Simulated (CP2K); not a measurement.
**PBE0/TZV2P-MOLOPT-PBE0-GTH (core potential) run of GeSiH3ClO (SMILES [SiH3][O][Ge][Cl])**

What is the energy change on altering one bond length of GeSiH3ClO at PBE0/TZV2P-MOLOPT-PBE0-GTH (core potential)? 

The calculation is run with CP2K 2026.2.

## Step 1: The molecule

The species is GeSiH3ClO (7 atoms), meant as a singlet with charge 0. As SMILES, `[SiH3][O][Ge][Cl]`. The coordinates come from a PBE0-D4/def2-TZVP relaxation. This is one conformer, not always the lowest.

Bond lengths: Si1–O2 1.655 Å, O2–Ge3 1.768 Å, Ge3–Cl4 2.210 Å, Si1–H5 1.484 Å, Si1–H6 1.484 Å, Si1–H7 1.484 Å. Angles: Si1–O2–Ge3 138.4°, O2–Ge3–Cl4 99.4°, O2–Si1–H5 107.2°, O2–Si1–H6 110.4°, O2–Si1–H7 110.5°, H5–Si1–H6 109.5°, H5–Si1–H7 109.5°, H6–Si1–H7 109.7°.

## Step 2: The energy at PBE0/TZV2P-MOLOPT-PBE0-GTH (core potential)

The input, job.inp:

```
&force_eval
    method QUICKSTEP
    &dft
        basis_set_file_name BASIS_MOLOPT_UZH
        basis_set_file_name BASIS_ADMM_UZH
        potential_file_name POTENTIAL_UZH
        &qs
            method GPW
            eps_default 1.0E-10
        &end qs
        &mgrid
            cutoff 400
            rel_cutoff 50
            ngrids 4
        &end mgrid
        &poisson
            periodic NONE
            poisson_solver MULTIPOLE
        &end poisson
        &scf
            scf_guess ATOMIC
            eps_scf 1.0E-06
            max_scf 150
            added_mos 3
            &diagonalization
                algorithm STANDARD
            &end diagonalization
            &mixing
                method DIRECT_P_MIXING
                alpha 0.4
            &end mixing
        &end scf
        &xc
            &xc_functional
                &pbe
                    scale_x 0.75
                    scale_c 1.0
                &end pbe
            &end xc_functional
            &hf
                fraction 0.25
                &screening
                    eps_schwarz 1.0E-09
                &end screening
                &memory
                    max_memory 1050
                &end memory
            &end hf
        &end xc
        &auxiliary_density_matrix_method
            admm_type ADMMS
            exch_correction_func PBEX
        &end auxiliary_density_matrix_method
        &print
            &moments
                periodic F
                reference COM
                max_moment 1
            &end moments
            &mo ON
                energies T
                occupation_numbers T
                ndigits 6
                &each
                    qs_scf 0
                &end each
                add_last NUMERIC
            &end mo
            &hirshfeld OFF
            &end hirshfeld
        &end print
    &end dft
    &subsys
        &cell
            abc 9.1 10.6 11.2
            periodic NONE
        &end cell
        &coord
            Si     4.953500     6.358250     4.802650
            O      5.203600     4.734550     5.003050
            Ge     4.845700     3.478150     6.193750
            Cl     3.777300     4.698950     7.694450
            H      5.565000     6.739450     3.505550
            H      3.500200     6.659150     4.773550
            H      5.599800     7.121850     5.899250
        &end coord
        &kind Si
            basis_set ORB TZV2P-MOLOPT-PBE0-GTH-q4
            basis_set AUX_FIT admm-tzp-q4
            potential GTH-PBE0-q4
        &end kind
        &kind O
            basis_set ORB TZV2P-MOLOPT-PBE0-GTH-q6
            basis_set AUX_FIT admm-tzp-q6
            potential GTH-PBE0-q6
        &end kind
        &kind Ge
            basis_set ORB TZV2P-MOLOPT-PBE0-GTH-q4
            basis_set AUX_FIT admm-tzp-q4
            potential GTH-PBE0-q4
        &end kind
        &kind Cl
            basis_set ORB TZV2P-MOLOPT-PBE0-GTH-q7
            basis_set AUX_FIT admm-tzp-q7
            potential GTH-PBE0-q7
        &end kind
        &kind H
            basis_set ORB TZV2P-MOLOPT-PBE0-GTH-q1
            basis_set AUX_FIT admm-tzp-q1
            potential GTH-PBE0-q1
        &end kind
    &end subsys
&end force_eval

&global
    project job
    run_type ENERGY
    print_level MEDIUM
&end global
```

On the command line:

```
OMP_NUM_THREADS=1 cp2k.psmp job.inp > job.out
```

The log of the run, cut to the lines that bear on the results:

```text
CP2K| version string:                                       CP2K version 2026.2
[...]
 GLOBAL| Method name                                                        CP2K
[...]
 GLOBAL| Run type                                                         ENERGY
[...]
 DFT| Spin restricted Kohn-Sham (RKS) calculation                            RKS
 DFT| Multiplicity                                                             1
[...]
 DFT| Charge                                                                   0
[...]
 FUNCTIONAL| PBE:
 QS| Method:                                                                 GPW
[...]
 QS| Density cutoff [a.u.]:                                                200.0
[...]
 QS| Relative density cutoff [a.u.]:                                        25.0
[...]
                             - Atoms:                                          7
[...]
                             - Spherical basis functions:                    158
[...]
 Number of electrons:                                                         24
[...]
     1 P_Mix/Diag. 0.40E+00    4.9     2.52441126       -39.0271563332 -3.90E+01
[...]
    15 DIIS/Diag.  0.25E-05    3.0     0.00000098       -40.6958137172 -3.95E-11
  *** SCF run converged in    15 steps ***
[...]
  Overlap energy of the core charge distribution:               0.00000014317485
  Self energy of the core charge distribution:                -97.44744021739756
  Core Hamiltonian energy:                                     25.11513406186709
  Hartree energy:                                              41.45359944854633
  Exchange-correlation energy:                                 -7.57189097787791
  Hartree-Fock Exchange energy:                                -2.24521617555780
  Total energy:                                               -40.69581371724500
[...]
                     Mulliken Population Analysis
 #  Atom  Element  Kind  Atomic population                           Net charge
       1     Si       1          3.454537                              0.545463
       2     O        2          6.697160                             -0.697160
       3     Ge       3          3.284432                              0.715568
       4     Cl       4          7.370555                             -0.370555
       5     H        5          1.063035                             -0.063035
       6     H        5          1.065759                             -0.065759
       7     H        5          1.064522                             -0.064522
 # Total charge                             24.000000                  0.000000
[...]
  Dipole moment [Debye]
    X=  0.6848170E+00 Y= -0.1190044E+01 Z= -0.7379644E+00  Total=      1.5587722
 ENERGY| Total FORCE_EVAL ( QS ) energy [hartree]            -40.695813717244995
[...]
```

It took 47 s on 1 thread of Arm Neoverse V1, shared host; peak memory 1 GiB.

## Step 3: The distorted shape, same level

The input, molecule.inp:

```
&GLOBAL
    PROJECT_NAME molecule
    RUN_TYPE ENERGY
    PRINT_LEVEL MEDIUM
&END

&FORCE_EVAL
    METHOD Quickstep
    &DFT
        BASIS_SET_FILE_NAME BASIS_MOLOPT_UZH
        BASIS_SET_FILE_NAME BASIS_ADMM_UZH
        POTENTIAL_FILE_NAME POTENTIAL_UZH
        &QS
            METHOD GPW
            EPS_DEFAULT 1.0E-10
        &END
        ! real-space grids
        &MGRID
            CUTOFF 400
            REL_CUTOFF 50
            NGRIDS 4
        &END
        &POISSON
            PERIODIC NONE
            POISSON_SOLVER MULTIPOLE
        &END
        &SCF
            SCF_GUESS ATOMIC
            EPS_SCF 1.0E-06
            MAX_SCF 100
            ADDED_MOS 10
            &DIAGONALIZATION
                ALGORITHM STANDARD
            &END
            &MIXING
                METHOD DIRECT_P_MIXING
                ALPHA 0.4
            &END
        &END
        ! exchange and correlation
        &XC
            &XC_FUNCTIONAL
                &PBE
                    SCALE_X 0.75
                    SCALE_C 1.0
                &END
            &END
            &HF
                FRACTION 0.25
                &SCREENING
                    EPS_SCHWARZ 1.0E-09
                &END
                &MEMORY
                    MAX_MEMORY 1050
                &END
            &END
        &END
        &AUXILIARY_DENSITY_MATRIX_METHOD
            ADMM_TYPE ADMMS
            EXCH_CORRECTION_FUNC PBEX
        &END
        &PRINT
            &MOMENTS
                PERIODIC F
                REFERENCE COM
                MAX_MOMENT 1
            &END
            &MO ON
                ENERGIES T
                OCCUPATION_NUMBERS T
                NDIGITS 6
                &EACH
                    QS_SCF 0
                &END
                ADD_LAST NUMERIC
            &END
            &HIRSHFELD OFF
            &END
        &END
    &END
    ! atoms, cell and kinds
    &SUBSYS
        ! box in angstrom
        &CELL
            ABC 9.8 10.7 12.7
            PERIODIC NONE
        &END
        &COORD
            Si     4.954000     6.370730     6.330910
            O      5.204100     4.747030     6.531310
            Ge     4.846200     3.490630     7.722010
            Cl     3.777800     4.711430     9.222710
            H      6.299300     7.209370     3.477289
            H      3.500700     6.671630     6.301810
            H      5.600300     7.134330     7.427510
        &END
        &KIND Si
            BASIS_SET ORB TZV2P-MOLOPT-PBE0-GTH-q4
            BASIS_SET AUX_FIT admm-tzp-q4
            POTENTIAL GTH-PBE0-q4
        &END
        &KIND O
            BASIS_SET ORB TZV2P-MOLOPT-PBE0-GTH-q6
            BASIS_SET AUX_FIT admm-tzp-q6
            POTENTIAL GTH-PBE0-q6
        &END
        &KIND Ge
            BASIS_SET ORB TZV2P-MOLOPT-PBE0-GTH-q4
            BASIS_SET AUX_FIT admm-tzp-q4
            POTENTIAL GTH-PBE0-q4
        &END
        &KIND Cl
            BASIS_SET ORB TZV2P-MOLOPT-PBE0-GTH-q7
            BASIS_SET AUX_FIT admm-tzp-q7
            POTENTIAL GTH-PBE0-q7
        &END
        &KIND H
            BASIS_SET ORB TZV2P-MOLOPT-PBE0-GTH-q1
            BASIS_SET AUX_FIT admm-tzp-q1
            POTENTIAL GTH-PBE0-q1
        &END
    &END
&END
```

On the command line:

```
OMP_NUM_THREADS=1 cp2k.psmp -i molecule.inp -o molecule.out
```

The log of the run, cut to the lines that bear on the results:

```text
CP2K| version string:                                       CP2K version 2026.2
[...]
 GLOBAL| Method name                                                        CP2K
[...]
 GLOBAL| Run type                                                         ENERGY
[...]
 GENERATE| WARNING:: No connections detected for Hydrogen - Atom Nr:         5 !
 GENERATE|  Preliminary Number of Bonds generated:                             0
 GENERATE|  Achieved consistency in connectivity generation.
[...]
 DFT| Spin restricted Kohn-Sham (RKS) calculation                            RKS
 DFT| Multiplicity                                                             1
[...]
 DFT| Charge                                                                   0
[...]
 FUNCTIONAL| PBE:
 QS| Method:                                                                 GPW
[...]
 QS| Density cutoff [a.u.]:                                                200.0
[...]
 QS| Relative density cutoff [a.u.]:                                        25.0
[...]
                             - Atoms:                                          7
[...]
                             - Spherical basis functions:                    158
[...]
 Number of electrons:                                                         24
[...]
     1 P_Mix/Diag. 0.40E+00    6.0     2.50494156       -38.6871671050 -3.87E+01
[...]
    21 DIIS/Diag.  0.17E-06    3.8     0.00000019       -40.5268696101 -7.11E-14
  *** SCF run converged in    21 steps ***
[...]
  Overlap energy of the core charge distribution:               0.00000012920860
  Self energy of the core charge distribution:                -97.44744021739756
  Core Hamiltonian energy:                                     24.84057774611117
  Hartree energy:                                              41.71062441309183
  Exchange-correlation energy:                                 -7.44167925185276
  Hartree-Fock Exchange energy:                                -2.18895242927615
  Total energy:                                               -40.52686961011486
[...]
  Dipole moment [Debye]
    X= -0.5312751E+00 Y= -0.2334749E+01 Z=  0.1993905E+01  Total=      3.1159204
 ENERGY| Total FORCE_EVAL ( QS ) energy [hartree]            -40.526869610114865
[...]
```

Wall time 84 s (1 thread of Arm Neoverse V1, shared host); peak memory 1.2 GiB.

## Step 4: Results

At PBE0/TZV2P-MOLOPT-PBE0-GTH (core potential):

```
                                                          quantity         value
                                         first shape: total energy  -40.69581 Eh
                                        first shape: dipole moment        1.56 D
                                          first shape: HOMO energy      -8.26 eV
                                          first shape: LUMO energy      -2.56 eV
                                        first shape: HOMO–LUMO gap       5.70 eV
                                     distorted shape: total energy  -40.52687 Eh
                                    distorted shape: dipole moment        3.12 D
                                      distorted shape: HOMO energy      -6.14 eV
                                      distorted shape: LUMO energy      -3.28 eV
                                    distorted shape: HOMO–LUMO gap       2.86 eV
energy change with the Si1–H5 bond stretched from 1.484 to 3.264 Å      4.597 eV
```

**Reading.** One bond (distorted shape) is far stretched, which a spin-restricted single reference describes badly; a broken-symmetry solution may lie lower. With the Si1–H5 bond stretched from 1.484 to 3.264 Å the energy rises by 4.60 eV (444 kJ/mol). A restricted reference can't describe the breaking bond well at this length.
